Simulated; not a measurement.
# CH5GeS (SMILES [CH3][GeH][SH]) at UCCSD/cc-pVDZ

Aim: the vertical ionisation energy of CH5GeS at UCCSD/cc-pVDZ, from 2 runs. 

The calculation is run with an electronic-structure code.

30 further runs of the same task are left out: 1 that didn't finish, 29 set aside as unsound or not needed. Runs told in other sessions of the task aren't counted.

## (1) The molecule

The species is CH5GeS (8 atoms), meant as a doublet with charge 0. SMILES: `[CH3][GeH][SH]`. Geometry: relaxed at PBE0-D4/def2-TZVP. This is one conformer, not always the lowest.

Bond lengths: C1–Ge2 1.967 Å, Ge2–S3 2.230 Å, C1–H4 1.092 Å, C1–H5 1.090 Å, C1–H6 1.091 Å, Ge2–H7 1.552 Å, S3–H8 1.343 Å. Angles: C1–Ge2–S3 110.3°, C1–Ge2–H7 111.2°, S3–Ge2–H7 103.3°, Ge2–C1–H4 108.9°, Ge2–C1–H5 110.3°, Ge2–C1–H6 109.7°, Ge2–S3–H8 94.5°, H4–C1–H5 109.3°, H4–C1–H6 109.5°, H5–C1–H6 109.1°.

## (2) The energy at UCCSD/cc-pVDZ

File job.yaml:

```yaml
crystal:
  periodic: [false, false, false]
  atoms:
    - {symbol: C, position_ang: [-0.733300, 0.635200, -0.565800]}
    - {symbol: Ge, position_ang: [0.934600, -0.393300, -0.399900]}
    - {symbol: S, position_ang: [1.033800, -1.391600, 1.591200]}
    - {symbol: H, position_ang: [-0.786300, 1.357800, 0.251000]}
    - {symbol: H, position_ang: [-1.594800, -0.030400, -0.515000]}
    - {symbol: H, position_ang: [-0.745800, 1.162700, -1.520400]}
    - {symbol: H, position_ang: [2.173100, 0.541200, -0.392200]}
    - {symbol: H, position_ang: [-0.189100, -1.938700, 1.495000]}
basis:
  gaussian:
    orbitals: cc-pVDZ
correlation:
  method: ccsd
  frozen_orbitals: {C: 1, Ge: 9, H: 0, S: 5}
accuracy: high
scf:
  omitted_lower_state_checks: [cluster_reference, increment]
magnetization:
  spin_polarized: true
  initial_magnetization: 1
```

Run with:

```console
$ dft run job.yaml --threads 1 --pin off --max-ram 2610MiB --events-out events.jsonl --progress --plain --runs-dir runs
```

Log, cut to the lines that bear on the results:

```text
Warning: RAYON_NUM_THREADS=1 ignored (pool sized by the plan → 1); use --threads N
Functional definition: HF
  name "HF"
[...]
1953 factors; integrals over basis functions are off by at most 4.5e-9 eV
[...]
mean field -68399.83859787 eV, -2513.6477053958 hartree, gradient 1.5e-8 eV, S^2 0.755342; 0 other end points of the search recorded, 0 dependent functions left out
15 core orbitals not correlated: weight in the atoms' cores, before any rotation towards them, 1.000 or more for the frozen orbitals, at most 0.000 for the correlated occupied ones
reference -68399.83859787 eV, -2513.6477053958 hartree; 15, 14 occupied and 54, 55 virtual orbitals, 1953 factors
second order -10.36220278 eV of doubles, -0.00000000 eV of singles
cycle   1  -11.23938711 eV  change   -8.8e-1 eV  update   7.8e-2
[...]
cycle  22  -11.63829764 eV  change   3.7e-10 eV  update   2.9e-9
Total energy: -68411.47689550 eV, -2514.0754049453 hartree
Checks for a lower state left out: cluster_reference, increment
```

Run time: 43 s. Hardware: 1 thread of Arm Neoverse V1, shared host; peak memory 0.76 GiB.

## (3) The singlet cation

job.yaml, as its differences from that of step 2:

```diff
@@ -1 +1,3 @@
+basis:
+  gaussian: {orbitals: cc-pVDZ}
 crystal:
@@ -11,13 +13,5 @@
     - {symbol: H, position_ang: [-0.189100, -1.938700, 1.495000]}
-basis:
-  gaussian:
-    orbitals: cc-pVDZ
-correlation:
-  method: ccsd
-  frozen_orbitals: {C: 1, Ge: 9, H: 0, S: 5}
+total_charge: 1
+correlation: {method: ccsd, frozen_orbitals: {C: 1, Ge: 9, H: 0, S: 5}}
 accuracy: high
-scf:
-  omitted_lower_state_checks: [cluster_reference, increment]
-magnetization:
-  spin_polarized: true
-  initial_magnetization: 1
+scf: {omitted_lower_state_checks: [cluster_reference, increment]}
```

Run with:

```console
$ dft run job.yaml --threads 1 --pin off --max-ram 2610MiB --events-out events.jsonl --progress --plain --runs-dir runs
```

Log, cut to the lines that bear on the results:

```text
Warning: RAYON_NUM_THREADS=1 ignored (pool sized by the plan → 1); use --threads N
[... 2 set-up lines as earlier in the session ...]
[...]
1952 factors; integrals over basis functions are off by at most 4.5e-9 eV
[...]
mean field -68392.23358665 eV, -2513.3682263886 hartree, gradient 2.7e-8 eV, S^2 0.000000; 0 other end points of the search recorded, 0 dependent functions left out
15 core orbitals not correlated: weight in the atoms' cores, before any rotation towards them, 1.000 or more for the frozen orbitals, at most 0.000 for the correlated occupied ones
reference -68392.23358665 eV, -2513.3682263886 hartree; 14, 14 occupied and 55, 55 virtual orbitals, 1952 factors
second order -10.39799591 eV of doubles, -0.00000000 eV of singles
cycle   1  -11.20267611 eV  change   -8.0e-1 eV  update   1.0e-1
[...]
cycle  25  -11.67351221 eV  change    1.3e-9 eV  update   2.1e-9
Total energy: -68403.90709886 eV, -2513.7972200496 hartree
Checks for a lower state left out: cluster_reference, increment
```

It took 16 s on 1 thread of Arm Neoverse V1, shared host; peak memory 0.42 GiB.

## (4) Results

At UCCSD/cc-pVDZ, 15 core orbitals frozen:

| quantity | value |
| --- | --- |
| doublet CH5GeS: total energy | -2514.07540 Eh |
| doublet CH5GeS: correlation energy (15 core orbitals frozen) | -427.7 mEh |
| doublet CH5GeS: ⟨S²⟩ of the reference determinant | 0.755 |
| doublet CH5GeS: T1 diagnostic | 0.011 |
| singlet cation: total energy | -2513.79722 Eh |
| singlet cation: correlation energy (15 core orbitals frozen) | -429.0 mEh |
| singlet cation: T1 diagnostic | 0.021 |
| vertical ionisation energy (to the singlet cation) | 7.570 eV |

In words: Removing an electron at fixed nuclei costs 7.57 eV (730 kJ/mol). Only the singlet of the ionised species was computed; a triplet could lie lower. The T1 diagnostic (singlet cation) of 0.021 is above the customary mark for such species, so a single reference may not serve.
